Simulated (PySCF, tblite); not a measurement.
# C₃H₉B: Lewis adducts, NMR shifts, part 4 of 4

tblite 0.8.0 and PySCF 2.14.0. Atoms count from 0.

## 29. NMR shifts: GIAO PBE0/pcSseg-1

Job settings and geometry (Å):

```
{"job": {"kind": "nmr", "xc": "PBE0", "basis": "pcSseg-1", "pop": false}, "charge": 0, "multiplicity": 1}
C     -0.327944     1.517651     0.281145
B     -0.006083    -0.013595     0.117393
C      1.484749    -0.507525     0.219162
C     -1.167380    -1.024634    -0.206033
H      0.516372     2.190059     0.064135
H     -0.564427     1.653021     1.355555
H     -1.221511     1.851408    -0.269066
H      1.918837    -0.359330    -0.789544
H      1.610217    -1.572329     0.466077
H      2.101708     0.104958     0.895820
H     -1.189689    -1.104506    -1.311350
H     -1.001846    -2.045293     0.171302
H     -2.167524    -0.674531     0.092839
```

Level: GIAO PBE0/pcSseg-1 NMR shielding, non-relativistic, gas phase.

Output:

```text
coarse grid: 9928 points
cycle   1  E = -144.3092673987  dE =  2.778e-02  |g| = 4.886e-01  |ddm| = 2.849e+00
cycle   2  E = -144.2982508341  dE =  1.102e-02  |g| = 5.302e-01  |ddm| = 8.729e-01
cycle   3  E = -144.3739704893  dE = -7.572e-02  |g| = 1.171e-02  |ddm| = 4.763e-01
cycle   4  E = -144.3739967141  dE = -2.622e-05  |g| = 8.441e-03  |ddm| = 2.213e-02
cycle   5  E = -144.3740169853  dE = -2.027e-05  |g| = 3.884e-04  |ddm| = 8.327e-03
cycle   6  E = -144.3740170323  dE = -4.708e-08  |g| = 1.202e-04  |ddm| = 5.332e-04
final grid: 93184 points
cycle   7  E = -144.3938954735  dE = -2.197e-05  |g| = 7.410e-03  |ddm| = 1.842e-02
cycle   8  E = -144.3938926505  dE =  2.823e-06  |g| = 8.146e-03  |ddm| = 1.212e-02
cycle   9  E = -144.3939097488  dE = -1.710e-05  |g| = 1.024e-04  |ddm| = 6.434e-03
cycle  10  E = -144.3939097505  dE = -1.721e-09  |g| = 6.848e-05  |ddm| = 1.691e-04
cycle  11  E = -144.3939097519  dE = -1.360e-09  |g| = 4.808e-06  |ddm| = 7.316e-05
cycle  12  E = -144.3939097519  dE = -6.821e-12  |g| = 1.380e-06  |ddm| = 5.961e-06
converged SCF energy = -144.3939097519

GIAO shielding tensors (ppm)
atom      isotropic    diamagn.    paramagn.     s11        s22        s33       span
  0 C      167.515     252.804     -85.289    150.395    168.113    184.038     33.643
  1 B       13.153     188.023    -174.870    -42.504    -39.898    121.861    164.365
  2 C      168.021     252.824     -84.803    150.641    168.458    184.962     34.321
  3 C      167.757     252.829     -85.071    150.923    167.575    184.775     33.852
  4 H       30.288      30.890      -0.602     26.681     29.399     34.785      8.104
  5 H       30.758      29.875       0.883     27.180     29.187     35.907      8.727
  6 H       30.261      30.874      -0.613     26.657     29.346     34.781      8.124
  7 H       30.739      30.231       0.508     27.369     29.022     35.827      8.458
  8 H       30.251      30.789      -0.538     26.474     29.237     35.042      8.568
  9 H       30.178      30.616      -0.438     26.525     29.405     34.604      8.079
 10 H       30.720      30.221       0.499     27.386     29.017     35.758      8.372
 11 H       30.200      30.681      -0.481     26.391     29.181     35.028      8.636
 12 H       30.201      30.758      -0.557     26.564     29.413     34.625      8.060
```

Run time: 6.9 s. Hardware: 1 thread of Arm Neoverse V1, shared host; peak memory 0.56 GiB.

No reference compound was run at this level, so shieldings alone are listed. Atoms listed in one row are averaged.

```tsv
atoms	environment	σ (ppm)
C0, C2, C3	methyl carbon bonded to B	167.8
H4, H5, H6, H7, H8 and 4 more	hydrogen on a methyl carbon bonded to B	30.40
B1	boron bonded to 3 C	13.2
```

## 30. NMR shifts (C3H10B−): GIAO PBE0/pcSseg-1

Job settings and geometry (Å):

```
{"job": {"kind": "nmr", "xc": "PBE0", "basis": "pcSseg-1", "pop": false}, "charge": -1, "multiplicity": 1}
C     -0.310183     1.502549     0.353803
B     -0.031219    -0.101689     0.611250
C      1.463692    -0.516849     0.054073
C     -1.189466    -1.009580    -0.131813
H      0.440941     2.149332     0.850669
H     -1.303886     1.826034     0.724323
H     -0.278454     1.753945    -0.728326
H      1.556026    -0.338661    -1.039084
H      1.697170    -1.587859     0.220670
H      2.273725     0.064855     0.538647
H     -1.189983    -0.850153    -1.231717
H     -1.044904    -2.096906     0.029921
H     -2.211696    -0.767866     0.223103
H     -0.076894    -0.326365     1.856747
```

Level: GIAO PBE0/pcSseg-1 NMR shielding, non-relativistic, gas phase.

Output:

```text
coarse grid: 10544 points
cycle   1  E = -144.8328389321  dE = -9.094e-02  |g| = 6.936e-01  |ddm| = 2.951e+00
cycle   2  E = -144.7243160584  dE =  1.085e-01  |g| = 9.400e-01  |ddm| = 2.398e+00
cycle   3  E = -144.9869210799  dE = -2.626e-01  |g| = 1.946e-02  |ddm| = 1.426e+00
cycle   4  E = -144.9870091322  dE = -8.805e-05  |g| = 1.095e-02  |ddm| = 5.645e-02
cycle   5  E = -144.9870454374  dE = -3.631e-05  |g| = 1.541e-03  |ddm| = 2.106e-02
cycle   6  E = -144.9870460197  dE = -5.824e-07  |g| = 4.909e-04  |ddm| = 2.064e-03
final grid: 98552 points
cycle   7  E = -145.0090873581  dE = -2.621e-05  |g| = 7.219e-03  |ddm| = 2.291e-02
cycle   8  E = -145.0090780435  dE =  9.315e-06  |g| = 9.298e-03  |ddm| = 1.867e-02
cycle   9  E = -145.0091020216  dE = -2.398e-05  |g| = 6.490e-05  |ddm| = 1.036e-02
cycle  10  E = -145.0091020228  dE = -1.127e-09  |g| = 3.327e-05  |ddm| = 1.947e-04
cycle  11  E = -145.0091020231  dE = -3.022e-10  |g| = 6.686e-06  |ddm| = 6.272e-05
converged SCF energy = -145.0091020231

GIAO shielding tensors (ppm)
atom      isotropic    diamagn.    paramagn.     s11        s22        s33       span
  0 C      169.323     245.994     -76.672    161.312    162.089    184.566     23.253
  1 B      126.431     178.182     -51.751    124.271    127.505    127.518      3.247
  2 C      169.320     246.001     -76.681    161.402    162.003    184.556     23.154
  3 C      169.335     245.995     -76.660    161.369    162.078    184.559     23.190
  4 H       31.722      30.883       0.839     28.370     29.470     37.327      8.957
  5 H       31.725      30.881       0.844     28.369     29.476     37.330      8.960
  6 H       32.288      31.193       1.096     30.110     30.316     36.439      6.330
  7 H       32.290      31.202       1.088     30.113     30.316     36.440      6.327
  8 H       31.722      30.894       0.828     28.371     29.467     37.330      8.959
  9 H       31.723      30.894       0.829     28.368     29.475     37.325      8.958
 10 H       32.289      31.195       1.094     30.109     30.316     36.441      6.332
 11 H       31.721      30.888       0.834     28.368     29.470     37.326      8.958
 12 H       31.725      30.885       0.841     28.371     29.475     37.330      8.960
 13 H       29.763      29.043       0.720     28.420     28.434     32.434      4.014
```

Run time: 8.2 s. Hardware: 1 thread of Arm Neoverse V1, shared host; peak memory 0.6 GiB.

No reference compound was run at this level, so shieldings alone are listed. Atoms listed in one row are averaged.

```tsv
atoms	environment	σ (ppm)
C0, C2, C3	carbon bonded to B, 3 H	169.3
H13	hydrogen on a boron bonded to 3 C	29.76
H4, H5, H6, H7, H8 and 4 more	hydrogen on a carbon bonded to B	31.91
B1	boron bonded to 3 C, H	126.4
```

## 31. NMR shifts (C₃H₉BF−): GIAO PBE0/pcSseg-1

Job settings and geometry (Å):

```
{"job": {"kind": "nmr", "xc": "PBE0", "basis": "pcSseg-1", "pop": false}, "charge": -1, "multiplicity": 1}
C     -0.278175     1.535306     0.326003
B      0.029288     0.098606    -0.410674
C      1.468090    -0.526525     0.079386
C     -1.197934    -0.967632    -0.167406
H      0.525878     2.271767     0.132066
H     -0.367330     1.428769     1.424645
H     -1.224552     1.980920    -0.037808
H      2.302567     0.167777    -0.139545
H      1.692137    -1.480059    -0.437466
H      1.487984    -0.730599     1.167563
H     -1.024294    -1.914440    -0.715043
H     -1.318029    -1.225664     0.902793
H     -2.166897    -0.560698    -0.516932
F      0.125507     0.350756    -1.866895
```

Method: GIAO PBE0/pcSseg-1 NMR shielding, non-relativistic, gas phase.

Output:

```text
coarse grid: 11016 points
cycle   1  E = -244.0352135751  dE =  2.573e-03  |g| = 7.940e-01  |ddm| = 2.961e+00
cycle   2  E = -243.9424080690  dE =  9.281e-02  |g| = 1.080e+00  |ddm| = 2.542e+00
cycle   3  E = -244.1945487158  dE = -2.521e-01  |g| = 6.587e-02  |ddm| = 1.553e+00
cycle   4  E = -244.1950946195  dE = -5.459e-04  |g| = 4.164e-02  |ddm| = 8.741e-02
cycle   5  E = -244.1954075489  dE = -3.129e-04  |g| = 2.892e-03  |ddm| = 4.093e-02
cycle   6  E = -244.1954091116  dE = -1.563e-06  |g| = 7.197e-04  |ddm| = 3.408e-03
final grid: 104784 points
cycle   7  E = -244.2272525204  dE = -4.578e-05  |g| = 7.432e-03  |ddm| = 2.674e-02
cycle   8  E = -244.2272444444  dE =  8.076e-06  |g| = 9.433e-03  |ddm| = 1.692e-02
cycle   9  E = -244.2272671273  dE = -2.268e-05  |g| = 7.222e-04  |ddm| = 9.359e-03
cycle  10  E = -244.2272672011  dE = -7.375e-08  |g| = 1.555e-04  |ddm| = 8.302e-04
cycle  11  E = -244.2272672045  dE = -3.472e-09  |g| = 2.703e-05  |ddm| = 1.768e-04
cycle  12  E = -244.2272672047  dE = -1.648e-10  |g| = 5.342e-06  |ddm| = 2.884e-05
converged SCF energy = -244.2272672047

GIAO shielding tensors (ppm)
atom      isotropic    diamagn.    paramagn.     s11        s22        s33       span
  0 C      170.696     249.963     -79.267    161.865    163.874    186.347     24.482
  1 B      103.106     173.779     -70.673     93.009     93.061    123.248     30.238
  2 C      170.728     249.972     -79.245    162.260    163.596    186.328     24.069
  3 C      170.710     249.988     -79.278    161.788    163.967    186.374     24.586
  4 H       31.904      31.492       0.411     28.766     30.208     36.738      7.971
  5 H       32.193      32.036       0.158     29.500     30.230     36.850      7.351
  6 H       31.908      31.501       0.407     28.779     30.208     36.738      7.959
  7 H       31.904      31.504       0.400     28.801     30.182     36.729      7.928
  8 H       31.902      31.541       0.361     28.768     30.220     36.718      7.950
  9 H       32.202      32.054       0.148     29.498     30.221     36.888      7.390
 10 H       31.906      31.532       0.374     28.789     30.179     36.751      7.962
 11 H       32.192      32.065       0.127     29.495     30.235     36.845      7.350
 12 H       31.908      31.535       0.373     28.753     30.237     36.735      7.982
 13 F      395.097     470.742     -75.645    361.957    411.118    412.215     50.258
```

It took 12 s on 1 thread of Arm Neoverse V1, shared host; peak memory 0.65 GiB.

No reference compound was run at this level, so shieldings alone are listed. Atoms listed in one row are averaged.

```tsv
atoms	environment	σ (ppm)
C0, C2, C3	carbon bonded to B, 3 H	170.7
H4, H5, H6, H7, H8 and 4 more	hydrogen on a carbon bonded to B	32.00
B1	boron bonded to 3 C, F	103.1
F13	fluorine bonded to B	395.1
```

## 32. Spectra of the species

Job settings and geometry (Å):

```
{"job": {"kind": "la", "atoms": [1], "partners": ["H-", "F-", "Me2O", "CH3-"], "geom": {"xc": "PBE0", "basis": "ma-def2-SVP", "d3": "d3bj", "grid": 1}, "level": {"xc": "wB97X", "basis": "ma-def2-SVP", "d3": "d3bj", "solvents": ["dichloromethane"]}, "spectra": true}, "charge": 0, "multiplicity": 1}
C     -0.327944     1.517651     0.281145
B     -0.006083    -0.013595     0.117393
C      1.484749    -0.507525     0.219162
C     -1.167380    -1.024634    -0.206033
H      0.516372     2.190059     0.064135
H     -0.564427     1.653021     1.355555
H     -1.221511     1.851408    -0.269066
H      1.918837    -0.359330    -0.789544
H      1.610217    -1.572329     0.466077
H      2.101708     0.104958     0.895820
H     -1.189689    -1.104506    -1.311350
H     -1.001846    -2.045293     0.171302
H     -2.167524    -0.674531     0.092839
```

Output:

```text
nmr CB(C)C +0: GIAO PBE0/pcSseg-1 NMR shielding, non-relativistic, gas phase
nmr C[BH-](C)C -1: GIAO PBE0/pcSseg-1 NMR shielding, non-relativistic, gas phase
nmr C[B-](C)(C)F -1: GIAO PBE0/pcSseg-1 NMR shielding, non-relativistic, gas phase
```

It took 28 s on 1 thread of Arm Neoverse V1, shared host; peak memory 0.65 GiB.

This step only lists the spectra that were run on the species above.

## 33. Results

What follows sums up all 4 parts.

| quantity | value |
| --- | --- |
| strongest single infrared mode (GFN2-xTB) | 1175 cm⁻¹, 207 km/mol |
| zero-point energy (GFN2-xTB) | 70.6 kcal/mol |
| rotational constants (main isotopes) | 7.34, 7.24, 3.90 GHz |
| binding enthalpy (−ΔH), H- (wB97X-D3(BJ)/ma-def2-SVP) | 206.0 kJ/mol |
| binding enthalpy (−ΔH), F- (wB97X-D3(BJ)/ma-def2-SVP) | 231.9 kJ/mol |
| binding enthalpy (−ΔH), Me2O (wB97X-D3(BJ)/ma-def2-SVP) | 25.5 kJ/mol |
| binding enthalpy (−ΔH), CH3- (wB97X-D3(BJ)/ma-def2-SVP) | 289.0 kJ/mol |
| shieldings of C, H, B (PBE0/pcSseg-1, a mean where the table joins atoms) | C0 167.8, H4 30.4, B1 13.2 ppm |

The lowest mode is imaginary (48i cm⁻¹), so the xTB geometry is not a minimum: the zero-point energy counts the real modes alone, and all values at this geometry belong to a saddle point. The strongest single mode, at 1175 cm⁻¹, moves mainly B1. Unscaled tight-binding wavenumbers are off by several per cent, some by more. Its intensities can rank the bands wrongly. Relaxing lowered the energy by 0.046 eV in 5 steps; the close pair that moved most is C0–H5, from 1.091 to 1.108 Å (PBE0/ma-def2-SVP). No frequency check was run at this level, so the end point may be a saddle. At wB97X-D3(BJ)/ma-def2-SVP the binding enthalpy (−ΔH) runs from 25.5 kJ/mol (Me2O) to 289.0 kJ/mol (CH3-). At PBE0/pcSseg-1: Shielding is most anisotropic at B1 (span 164 ppm, paramagnetic term -175 ppm).
